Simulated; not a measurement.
**Ga4Sb3N: the cell at several levels of theory**

Aim: relax Ga4Sb3N as one 8-atom ordering (Cm) on the zincblende lattice with PBE and r2SCAN and see how far the functionals disagree on the cell. This is a trial cell built on a prototype, not taken from a measured structure, and it needn't be the compound's ground state.

The runs shown are made with an electronic-structure code. PAW datasets, plane waves, zero pressure. Values at 0 K without nuclear motion; spin polarisation is off, and the phase may be a hypothetical one.

## 1. The cell

This is the cell as the run starts from it, not yet at rest; its lengths are not the crystal's.

The symmetry is Cm (No. 8, monoclinic); a = 12.977 Å, b = 3.913 Å, c = 6.777 Å, β = 100.0° in the conventional setting, 21.18 Å³ an atom. 

The structure in full:

```
CELL_PARAMETERS angstrom
6.48874 -1.95643 0.00000
6.48874 1.95643 0.00000
-1.17977 0.00000 6.67379
ATOMIC_POSITIONS crystal
N 0.00000 0.00000 0.00000
Sb 0.50000 0.50000 0.50000
Sb 0.75000 0.75000 0.25000
Sb 0.25000 0.25000 0.75000
Ga 0.43750 0.43750 0.81250
Ga 0.93750 0.93750 0.31250
Ga 0.18750 0.18750 0.06250
Ga 0.68750 0.68750 0.56250
```

## 2. PBE: cell and atoms

Contents of input.yaml:

```yaml
crystal:
  lattice:
    - [6.4887371741, -1.95642787, 0.0]
    - [6.4887371741, 1.95642787, 0.0]
    - [-1.1797703953, 0.0, 6.673789174]
  atoms:
    - { symbol: "N", position: [0.0, 0.0, 0.0] }
    - { symbol: Sb, position: [0.5, 0.5, 0.5] }
    - { symbol: Sb, position: [0.75, 0.75, 0.25] }
    - { symbol: Sb, position: [0.25, 0.25, 0.75] }
    - { symbol: Ga, position: [0.4375, 0.4375, 0.8125] }
    - { symbol: Ga, position: [0.9375, 0.9375, 0.3125] }
    - { symbol: Ga, position: [0.1875, 0.1875, 0.0625] }
    - { symbol: Ga, position: [0.6875, 0.6875, 0.5625] }
kpoints:
  mp_grid: { grid: [6, 6, 4] }
hamiltonian:
  xc: pbe
scf:
  occupations: { method: fermi_dirac, width: 0.02 }
relax:
  f_tol: 0.005
  cell: {}
```

Run with:

```console
dft run input.yaml --threads 4 --pin off --max-ram 6451MiB --backend cpu --events-out ev --progress --plain --runs-dir out
```

The log of the run (excerpt; [...] marks lines left out):

```text
Warning: RAYON_NUM_THREADS=4 ignored (pool sized by the plan → 4); use --threads N
[...]
Pseudopotentials: kind: paw
Pseudopotential: N, paw, valence charge 5, recommended cutoff 420 eV (normal), N.paw
Pseudopotential: Sb, paw, valence charge 15, recommended cutoff 420 eV (normal), Sb.paw
Pseudopotential: Ga, paw, valence charge 13, recommended cutoff 420 eV (normal), Ga.paw
Functional definition: PBE
[...]
Crystal: 8 atoms, lattice volume = 169.444 Å³
Basis set: ecut = 420 eV, 3345 PW (Γ), exchange–correlation on 96×96×96 points (8 copies of the dense FFT grid, shifted against one another)
Bands: 62, of which v1, the nominal top of the filled ones, is band 51 counted from 1 (50 counted from 0)
Symmetry: 2 space group operations
Space group: Cm (ITA 8), of the structure as read, at distance tolerance 5.5e-5 Å
k-points: 47 of 144 (time reversal used)
[...]
SCF iter   1: F=—  HF=-34964.682507 eV  |F-HF|=—  |Δ(HF+E_count)|=         —  Δρ=1.66e-3  dr2=6.35e-3  ethr=1.77e-3  ⟨swp⟩=6.4  Hψ=12238  notcnv=0  defer=14
[...]
relax step   1: F+E_penalty+E_count = -34964.68311896 eV  Δ(F+E_penalty+E_count) = +0.000e0 eV  max|allowed force component| = 4.574e0 eV/Å  Δτ_max = 0.0000 Å  P = +19.476 GPa  Ω = 169.444 Å³  (8 SCF iters, dr2 threshold 1.00e-7 eV, accepted)
[...]
  atom   4  Sb     0.00055482     0.00000000     0.00146817
  atom   5  Ga    -0.00159809     0.00000000    -0.00219702
  atom   6  Ga    -0.00034591     0.00000000    -0.00126851
  atom   7  Ga     0.00010569     0.00000000    -0.00025104
  atom   8  Ga     0.00055744     0.00000000    -0.00180513
[...]
--- Stress (GPa, compression-positive) ---
       -0.009265      -0.000000      -0.003567
       -0.000000       0.007411      -0.000000
       -0.003567      -0.000000       0.024337
  P = ⅓ Tr σ = 0.0075 GPa (0.075 kbar)
--- Relaxed structure (12 steps of the walk, 11 accepted, 2 SCFs on fresh bases) ---
  F+E_penalty+E_count = -34969.41915889 eV   max|allowed force component| = 2.197e-3 eV/Å   (the final SCF, on the basis selected at the relaxed cell)
  cell:  # Å, volume = 196.4401 Å³
    - [6.760304870704397, -2.0453556344233212, -0.025230251815214384]
    - [6.760304870704397, 2.0453556344233212, -0.02523025181521444]
    - [-1.2550961323550143, -9.642843456244485e-17, 7.108064235963347]
  atoms:
    - { symbol: N, position: [-0.0013698488599469972, -0.0013698488599470024, 0.006603279025864797] }
    - { symbol: Sb, position: [0.499856503091416, 0.499856503091416, 0.5009085959475776] }
    - { symbol: Sb, position: [0.7474406953367548, 0.7474406953367548, 0.22619094427821987] }
    - { symbol: Sb, position: [0.25334011816538315, 0.25334011816538315, 0.7760306170962104] }
    - { symbol: Ga, position: [0.4556046529118054, 0.4556046529118053, 0.8794438291196791] }
    - { symbol: Ga, position: [0.9498550605730073, 0.9498550605730073, 0.252571458593972] }
    - { symbol: Ga, position: [0.14628673429671468, 0.14628673429671468, 0.0512082353345071] }
    - { symbol: Ga, position: [0.6989860844848659, 0.6989860844848659, 0.5570430406039699] }
```

It took 2.3 min on 4 threads of Arm Neoverse V2, shared host; peak memory 0.84 GiB.


(Continued in part 2 of 2.)
